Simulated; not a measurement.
# Chromium, simple cubic: r²SCAN0 at the r²SCAN geometry

Aim: see what exact exchange does to the levels and moments, and what it costs. The geometry was relaxed under r²SCAN beforehand and is kept. Exact exchange is dear, so the k-mesh is coarse, and r²SCAN is run on the same mesh for comparison.

Computed with an electronic-structure code (DFT, plane waves (500 eV) with PBE-made PAW files, scalar-relativistic; functionals as named at each step, unless a step says otherwise).

### 1 The system as given

It takes space group Pm-3m (No. 221, cubic). The conventional cell has a = 2.316 Å, b = 2.316 Å, c = 2.316 Å, α = 90.00°, β = 90.00°, γ = 90.00°. Cr (site symmetry m-3m) has 6 Cr at 2.32 Å as nearest neighbours.

Structure file:

```xyz
1
Lattice="2.3161 0.0000 0.0000 0.0000 2.3161 0.0000 0.0000 0.0000 2.3161" Properties=species:S:1:pos:R:3 pbc="T T T"
Cr    0.0000    0.0000    0.0000
```

Starting moments (μB): +1.5.

### 2 r²SCAN, coarse mesh

The run with r²SCAN.

Input file input.yaml:

```yaml
crystal:
  lattice:
    - [2.3160762911, 0.0, 0.0]
    - [0.0, 2.3160762911, 0.0]
    - [0.0, 0.0, 2.3160762911]
  atoms:
    - { symbol: Cr, position: [0.0, 0.0, 0.0], spin: 1.5 }
hamiltonian:
  xc: r2scan
  pseudopotentials:
    kind: paw
    paw:
      Cr: "pseudopotentials/Cr.paw"
basis:
  ecutwfc: 500
  fft_grid_basis: typed
kpoints:
  mp_grid: { grid: [7, 7, 7], shift: [0, 0, 0] }
magnetization:
  spin_polarized: true
scf:
  occupations: { method: fermi_dirac, width: 0.1 }
output:
  write_density: true
  write_potential: true
  elf: true
  volumetric_format: npy
```

Started as:

```bash
> dft run input.yaml --threads 4 --pin off --max-ram 8192MiB --backend cpu --events-out ev --progress --plain --runs-dir out
```

Log, shortened:

```text
Warning: RAYON_NUM_THREADS=4 ignored (pool sized by the plan → 4); use --threads N
[...]
Pseudopotentials: kind: paw
Pseudopotential: Cr, paw, valence charge 14, recommended cutoff 500 eV (meta_gga), <dir>
Functional definition: r2SCAN
[...]
Crystal: 1 atoms, lattice volume = 12.424 Å³
Basis set: ecut = 500 eV, 305 PW (Γ), exchange–correlation on 72×72×72 points (64 copies of the dense FFT grid, shifted against one another)
Bands: 12, of which v1, the nominal top of the filled ones, is band 7 counted from 1 (6 counted from 0)
Symmetry: 48 space group operations
Space group: Pm-3m (ITA 221), of the structure as read, at distance tolerance 2.3e-5 Å
Magnetic group: BNS 221.92 (UNI 1594), of the structure as read, at distance tolerance 2.3e-5 Å
k-points: 20 of 343
[...]
Starting moments: Σ|m| = 1.5 μB on 1 of 1 site
[...]
SCF iter   1: F=—  HF=-3382.514041 eV  |F-HF|=—  |Δ(HF+E_count)|=         —  Δρ=1.28e-1 (↑1.28e-1 ↓6.55e-2)  dr2=3.51e0  dr2_τ=1.86e-2  dr2_m=2.03e-1  M=0.895 μB ∫|m|=0.901 μB  β_m=0.74  ethr=3.10e-3  ⟨swp⟩=3.9  Hψ=2267  notcnv=0
[...]
SCF iter  16: F=-3381.318228 eV  HF=-3381.318228 eV  |F-HF|=9.47e-10  |Δ(HF+E_count)|=  7.00e-11  Δρ=1.59e-6 (↑1.59e-6 ↓1.39e-6)  dr2=5.84e-12  dr2_τ=9.06e-12  dr2_m=2.54e-10  M=0.410 μB ∫|m|=0.417 μB  ethr=1.00e-12  ⟨swp⟩=3.0  Hψ=1106  notcnv=0
[...]
this state was not tested for a lower state beside it, because the mixer in use, unlike msr1, does not test its closes by its own steps (another_mixer; see scf.mixing.algorithm and scf.lower_state_search)
SCF converged after 16 iterations
Magnetization: 0.4097 μB (7.2048 up, 6.7952 down)
Absolute magnetization: 0.4170 μB (∫|ρ↑−ρ↓|, with the PAW one-centre terms)
Spin contamination: 0.0031 ħ² per cell (⟨S²⟩ above its minimum at these occupations)
Per-site moments (μB) at R_I (Å): [(0.36024802276753726, 0.95538147007875)]
Free energy (F): -3381.318228 eV
[...]
E sigma→0 (E₀):  -3381.296641 eV
Entropy (-TS):   -0.043175 eV (-43.175 meV/atom)
Fermi energy:    17.950983 eV
[...]
--- Band table (eV; the first three rows and the last of 40) ---
  k-point 0 ↑: bands = ["-56.9910", "-26.4455", "-26.4455", "-26.4455", "9.8548", "14.1598", "14.1598", "20.3687", "20.3687", "20.3687", "38.7380", "38.7380"]
[...]
```

Run time: 1.8 s. Hardware: 4 threads of Arm Neoverse V2, shared host; peak memory 0.27 GiB.

Density in a lattice plane of the grid's cell (edges 2.32 and 2.32 Å, at 0.000 of the third edge), which holds Cr. It is the smooth density of the valence electrons, not physical close to the nuclei.

Ten even steps from ' ' (0.25 e/Å³) to '@' (22.81 e/Å³):
```
%%%%##++==::....                  ....::==++##%%
##****==--::..                      ..::--==****
++====--::..                          ..::--====
----::::....                          ....::::--
........                                  ......
....                                          ..
                                                
                                                
                                                
                                                
                                                
                                                
                                                
....                                          ..
........                                  ......
----::::....                          ....::::--
++====--::..                          ..::--====
##****==--::..                      ..::--==****
%%%%##++==::....                  ....::==++##%%
@@@@%%**==--....                  ....--==**%%@@
```
Columns run along the first of these edges and rows up along the second, over one cell in 24 and 20 even steps from the bottom left corner. Atoms in the plane (fractional): Cr at (0.00, 0.00).

Spin density (up less down) in a lattice plane of the grid's cell (edges 2.32 and 2.32 Å, at 0.000 of the third edge), which holds Cr.

Ten even steps from ' ' (0.00 e/Å³) to '@' (0.62 e/Å³):
```
%%####++--::..                      ..::--++####
##**++==--::..                      ..::--==++**
======--::....                      ....::--====
::::::::....                          ....::::::
..........                              ........
                                                
                                                
                                                
                                                
                                                
                                                
                                                
                                                
                                                
..........                              ........
::::::::....                          ....::::::
======--::....                      ....::--====
##**++==--::..                      ..::--==++**
%%####++--::..                      ..::--++####
@@%%##++--::..                      ..::--++##%%
```
Columns run along the first of these edges and rows up along the second, over one cell in 24 and 20 even steps from the bottom left corner. Atoms in the plane (fractional): Cr at (0.00, 0.00).

### 3 r²SCAN0, coarse mesh

The run with r²SCAN0.

Edit input.yaml of step 2 so:

```diff
@@ -8,3 +8,3 @@
 hamiltonian:
-  xc: r2scan
+  xc: r2scan0
   pseudopotentials:
@@ -22,6 +22 @@
   occupations: { method: fermi_dirac, width: 0.1 }
-output:
-  write_density: true
-  write_potential: true
-  elf: true
-  volumetric_format: npy
```

Started as:

```bash
> dft run input.yaml --threads 4 --pin off --max-ram 8192MiB --backend cpu --events-out ev --progress --plain --runs-dir out
```

Log, shortened:

```text
Warning: RAYON_NUM_THREADS=4 ignored (pool sized by the plan → 4); use --threads N
[...]
[... 2 set-up lines as earlier in the session ...]
Functional definition: r2SCAN0
[...]
Crystal: 1 atoms, lattice volume = 12.424 Å³
Basis set: ecut = 500 eV, 305 PW (Γ), exchange–correlation on 72×72×72 points (64 copies of the dense FFT grid, shifted against one another)
Bands: 12, of which v1, the nominal top of the filled ones, is band 7 counted from 1 (6 counted from 0)
[... 2 set-up lines as earlier in the session ...]
Magnetic group: BNS 221.92 (UNI 1594), of the structure as read, at distance tolerance 2.3e-5 Å
k-points: 20 of 343
[...]
Starting moments: Σ|m| = 1.5 μB on 1 of 1 site
[...]
hybrid SCF converged: 6 outer / 28 inner (+16 warm-up), last move |dexx| = 1.47e-8 eV, tail = 2.79e-8 eV
Magnetization: 0.6284 μB (7.3142 up, 6.6858 down)
Absolute magnetization: 0.6413 μB (∫|ρ↑−ρ↓|, with the PAW one-centre terms)
Spin contamination: 0.0041 ħ² per cell (⟨S²⟩ above its minimum at these occupations)
Per-site moments (μB) at R_I (Å): [(0.5624829036858711, 0.95538147007875)]
Free energy (F): -3378.378109 eV
Frozen-core exchange: fock
[...]
E sigma→0 (E₀):  -3378.375939 eV
Entropy (-TS):   -0.004340 eV (-4.340 meV/atom)
Fermi energy:    17.760764 eV
[...]
--- Band table (eV; the first three rows and the last of 40) ---
  k-point 0 ↑: bands = ["-62.1648", "-30.2993", "-30.2993", "-30.2993", "8.2808", "11.9957", "11.9957", "21.6481", "21.6481", "21.6481"]
[...]
  guard bands above this table: 2 of the run's 12 bands. The solve was not asked for them (output.publish_guard_bands: true or output.eigenvalues: true publishes all)
```

Run time: 18 s. Hardware: 4 threads of Arm Neoverse V2, shared host; peak memory 0.78 GiB.

### 4 The functionals compared

| functional | gap on the mesh | Fermi energy (eV) | magnetic state | SCF cycles | exchange loops | CPU time |
| --- | --- | --- | --- | --- | --- | --- |
| r²SCAN | none (levels filled in part) | 17.951 | ferromagnetic, up to 0.36 μB per atom | 16 | - | 4.4 s |
| r²SCAN0 | none (levels filled in part) | 17.761 | ferromagnetic, up to 0.56 μB per atom | 44 | 6 | 64 s |

### 5 Outcome

```
                             quantity                                  value
                          r²SCAN: gap           none (levels filled in part)
               r²SCAN: magnetic state  ferromagnetic, up to 0.36 μB per atom
                         r²SCAN0: gap           none (levels filled in part)
              r²SCAN0: magnetic state  ferromagnetic, up to 0.56 μB per atom
  r²SCAN0: SCF cycles, exchange loops                                  44, 6
r²SCAN0: CPU time over that of r²SCAN                                     14
```

What this shows: Neither r²SCAN nor r²SCAN0 shows a clean gap on this mesh. Moments change from 0.36 μB to 0.56 μB at most; exact exchange favours larger moments in itinerant magnets. The hybrid took 14 times as much CPU time as r²SCAN on the same settings. The exchange operator of r²SCAN0 was renewed in 6 outer loops. The total energies in the logs cannot be compared from one functional to another.
